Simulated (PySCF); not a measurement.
# o-tolunitrile (C8H7N): a tour of settings, part 2 of 2

PySCF 2.14.0. Atoms count from 0. Earlier steps stand in the parts before.

## 6. J couplings: WP04/def2-SVPD

What the job is given:

```
{"job": {"kind": "j", "xc": "WP04", "basis": "def2-SVPD"}, "charge": 0, "multiplicity": 1}
C      1.976620     0.819043     0.135458
C      0.539229     0.415543     0.038855
C     -0.480782     1.353057    -0.016148
C     -1.807522     0.964319    -0.105536
C     -2.142510    -0.379833    -0.142386
C     -1.146618    -1.335356    -0.089327
C      0.188172    -0.941763    -0.000263
C      1.194975    -1.932620     0.053145
N      2.007893    -2.740515     0.095845
H      2.075402     1.901488     0.156301
H      2.427628     0.407259     1.038205
H      2.539545     0.430131    -0.713099
H     -0.232123     2.404106     0.012695
H     -2.583633     1.714200    -0.146793
H     -3.176375    -0.682121    -0.211610
H     -1.387500    -2.387994    -0.116753
```

Method: WP04/def2-SVPD indirect spin-spin coupling, non-relativistic, gas phase.

Standard output:

```text
coarse grid: 14096 points
cycle   1  E = -372.1479046720  dE =  1.298e+00  |g| = 7.072e-01  |ddm| = 3.385e+01
cycle   2  E = -371.8551029265  dE =  2.928e-01  |g| = 1.327e+00  |ddm| = 1.274e+01
cycle   3  E = -372.2380681251  dE = -3.830e-01  |g| = 3.957e-01  |ddm| = 3.381e+00
cycle   4  E = -372.2763213547  dE = -3.825e-02  |g| = 4.564e-02  |ddm| = 1.989e+00
cycle   5  E = -372.2767341294  dE = -4.128e-04  |g| = 2.229e-02  |ddm| = 3.122e-01
cycle   6  E = -372.2768559468  dE = -1.218e-04  |g| = 6.945e-03  |ddm| = 9.872e-02
cycle   7  E = -372.2768667174  dE = -1.077e-05  |g| = 2.252e-03  |ddm| = 2.697e-02
cycle   8  E = -372.2768681000  dE = -1.383e-06  |g| = 7.294e-04  |ddm| = 9.560e-03
final grid: 138264 points
cycle   9  E = -372.3545260177  dE = -8.258e-05  |g| = 7.056e-03  |ddm| = 8.102e-01
cycle  10  E = -372.3545157350  dE =  1.028e-05  |g| = 9.386e-03  |ddm| = 1.555e-01
cycle  11  E = -372.3545373921  dE = -2.166e-05  |g| = 3.562e-03  |ddm| = 6.120e-02
cycle  12  E = -372.3545403168  dE = -2.925e-06  |g| = 5.286e-04  |ddm| = 7.528e-03
cycle  13  E = -372.3545403593  dE = -4.251e-08  |g| = 2.938e-04  |ddm| = 2.357e-03
cycle  14  E = -372.3545403803  dE = -2.109e-08  |g| = 9.147e-05  |ddm| = 1.119e-03
cycle  15  E = -372.3545403826  dE = -2.285e-09  |g| = 2.108e-05  |ddm| = 3.503e-04
cycle  16  E = -372.3545403827  dE = -1.103e-10  |g| = 6.633e-06  |ddm| = 9.800e-05
converged SCF energy = -372.3545403827

Indirect spin-spin couplings (Hz)
  i      j    bonds     total        FC       PSO       DSO        SD
  0 C    9 H    1    181.390   179.777     0.925     0.689         -
  0 C   10 H    1    176.827   175.237     0.879     0.712         -
  0 C   11 H    1    176.954   175.364     0.879     0.711         -
  0 C   12 H    3      5.232     5.292    -0.112     0.051         -
  0 C   14 H    5      0.721     0.823     0.220    -0.323         -
  0 C   15 H    4      0.479     0.566     0.238    -0.325         -
  1 C    9 H    2     -9.084    -8.793    -0.250    -0.041         -
  1 C   10 H    2    -13.252   -13.221    -0.034     0.003         -
  1 C   11 H    2    -13.248   -13.218    -0.032     0.003         -
  1 C   12 H    2     -3.949    -2.631    -1.106    -0.212         -
  1 C   13 H    3     10.192    10.411     0.234    -0.453         -
  1 C   14 H    4     -3.598    -3.479     0.276    -0.395         -
  1 C   15 H    3      8.696     8.970     0.169    -0.444         -
  2 C    9 H    3      5.714     5.900    -0.350     0.165         -
  2 C   10 H    3      6.666     6.823     0.125    -0.282         -
  2 C   11 H    3      6.642     6.799     0.124    -0.281         -
  2 C   12 H    1    225.524   224.406     0.158     0.960         -
  2 C   13 H    2     -2.787    -1.500    -0.962    -0.324         -
  2 C   14 H    3     10.059    10.326     0.233    -0.500         -
  2 C   15 H    4     -3.252    -3.128     0.303    -0.427         -
  3 C   10 H    4     -2.442    -2.335     0.168    -0.276         -
  3 C   11 H    4     -2.458    -2.351     0.168    -0.275         -
  3 C   12 H    2     -3.267    -1.979    -0.968    -0.320         -
  3 C   13 H    1    225.471   224.527     0.071     0.873         -
  3 C   14 H    2     -2.717    -1.418    -0.945    -0.354         -
  3 C   15 H    3     10.772    11.019     0.255    -0.502         -
  4 C   10 H    5      3.216     3.318     0.139    -0.240         -
  4 C   11 H    5      3.227     3.328     0.139    -0.240         -
  4 C   12 H    3     10.180    10.447     0.233    -0.499         -
  4 C   13 H    2     -2.927    -1.645    -0.937    -0.345         -
  4 C   14 H    1    228.081   227.002     0.194     0.885         -
  4 C   15 H    2     -3.679    -2.406    -0.935    -0.338         -
  5 C    9 H    4      0.834     0.953     0.203    -0.322         -
  5 C   10 H    4     -2.873    -2.787     0.144    -0.230         -
  5 C   11 H    4     -2.883    -2.797     0.144    -0.230         -
  5 C   12 H    4     -3.222    -3.113     0.320    -0.429         -
  5 C   13 H    3     10.569    10.811     0.262    -0.503         -
  5 C   14 H    2     -1.842    -0.533    -0.977    -0.333         -
  5 C   15 H    1    233.263   232.336    -0.014     0.941         -
  6 C    9 H    3      9.853     9.987     0.248    -0.381         -
  6 C   10 H    3      5.698     5.811    -0.184     0.072         -
  6 C   11 H    3      5.700     5.813    -0.184     0.071         -
  6 C   12 H    3     10.184    10.400     0.219    -0.435         -
  6 C   13 H    4     -3.648    -3.541     0.274    -0.382         -
  6 C   14 H    3     11.036    11.283     0.191    -0.439         -
  6 C   15 H    2     -4.817    -3.685    -0.940    -0.193         -
  7 C   10 H    4     -1.661    -1.793    -0.187     0.318         -
  7 C   11 H    4     -1.665    -1.796    -0.186     0.317         -
  7 C   12 H    4      0.565     0.627     0.218    -0.280         -
  7 C   13 H    5      1.546     1.615     0.217    -0.287         -
  7 C   14 H    4      0.152     0.199     0.207    -0.254         -
  7 C   15 H    3      6.541     6.423    -0.113     0.231         -
  8 N   10 H    5     -0.386    -0.511     0.141    -0.016         -
  8 N   11 H    5     -0.387    -0.512     0.140    -0.015         -
  8 N   12 H    5     -0.328    -0.354    -0.094     0.120         -
  8 N   13 H    6      0.529     0.499    -0.086     0.116         -
  8 N   14 H    5     -0.332    -0.351    -0.090     0.109         -
  8 N   15 H    4      0.678     0.539     0.088     0.051         -
  9 H   10 H    2    -16.065   -15.585     2.076    -2.556         -
  9 H   11 H    2    -16.047   -15.565     2.078    -2.559         -
  9 H   12 H    4      0.241    -0.301    -1.338     1.879         -
  9 H   14 H    6     -0.384    -0.052     0.818    -1.151         -
 10 H   11 H    2    -19.150   -18.774     1.938    -2.314         -
 10 H   12 H    4     -1.511    -1.245     0.747    -1.012         -
 10 H   13 H    5      0.355     0.688     0.843    -1.175         -
 10 H   14 H    6     -1.436    -1.109     0.796    -1.123         -
 10 H   15 H    5      0.229     0.510     0.730    -1.011         -
 11 H   12 H    4     -1.513    -1.248     0.745    -1.009         -
 11 H   13 H    5      0.357     0.690     0.842    -1.174         -
 11 H   14 H    6     -1.440    -1.113     0.796    -1.123         -
 11 H   15 H    5      0.230     0.512     0.730    -1.012         -
 12 H   13 H    3      6.164     6.339     0.162    -0.338         -
 12 H   15 H    5      0.403     0.970     1.289    -1.857         -
 13 H   14 H    3      5.950     6.156     0.249    -0.454         -
 14 H   15 H    3      6.396     6.587     0.207    -0.397         -
```

Wall time 39 s (1 thread of Arm Neoverse V1, shared host); peak memory 0.98 GiB.

This basis has no tight s functions, so the Fermi-contact terms are rough.

Key values: J(C5,H15) 233.3 Hz, J(C4,H14) 228.1 Hz, J(C2,H12) 225.5 Hz (means over like pairs).

## 7. Run by run: spin-spin couplings

Couplings (Hz), each a mean over the pairs like the one named, with basis size and wall time:

| run | C5–H15 | C4–H14 | C2–H12 | C3–H13 | C0–H9 | H9–H10 | C6–H14 | functions | time |
| --- | --- | --- | --- | --- | --- | --- | --- | --- | --- |
| WP04/6-311G** in benzene | 168.0 | 167.6 | 165.2 | 165.0 | 133.8 | -16.6 | 8.4 | 204 | 32 s |
| WP04/def2-SVPD | 233.3 | 228.1 | 225.5 | 225.5 | 178.4 | -17.1 | 11.0 | 236 | 39 s |

## 8. Summary of results

What follows sums up all 2 parts.

```
                                                              quantity                                                      value
                                ¹³C shifts against TMS (PBE0/pcSseg-1)  150.2, 140.7, 138.0, 135.0, 131.5, 123.6, 117.5, 24.1 ppm
¹H shifts against TMS (PBE0/pcSseg-1, means over atoms taken as alike)                           7.96, 7.73, 7.60, 7.55, 2.72 ppm
                                ¹⁵N shifts against NH3 (PBE0/pcSseg-1)                                                  324.2 ppm
                                       lowest singlet (PBE0/def2-SVPD)                                5.08 eV (244 nm), f = 0.029
                              brightest single state of those computed                                state 5, 6.74 eV, f = 0.472
                                                        lowest triplet                                                    3.73 eV
                         largest coupling of the table (WP04/6-311G**)                                   ¹J(C,H) C5–H15, 168.0 Hz
                              range of J(C5,H15), mean over like pairs                                          168.0 to 233.3 Hz
```

Single values in the summary come from the first sound run of each kind (PBE0/pcSseg-1; PBE0/def2-SVPD; WP04/6-311G**), which need not be the best level. At PBE0/pcSseg-1: Shielding is most anisotropic at N8 (span 428 ppm, paramagnetic term -399 ppm). NICS(1)zz of -27 ppm above the planar ring from C1 marks a diatropic (aromatic) ring current. The first singlet state (HOMO→LUMO 0.40, HOMO−1→LUMO 0.34) lies at 5.08 eV and is weak; of the 6 states computed, the strongest absorption comes from state 5 at 6.74 eV. The lowest triplet lies 1.35 eV below the lowest singlet (triplets in Tamm-Dancoff, singlets in full TDDFT). Of the pairs tabulated at WP04/6-311G**, C5–H15 couples most strongly (168.0 Hz; Fermi contact 166.9 Hz). The coupling C5–H15, as a mean over pairs of its kind, runs from 168.0 Hz (WP04/6-311G** in benzene) to 233.3 Hz (WP04/def2-SVPD). Couplings from bases without tight functions are rough.
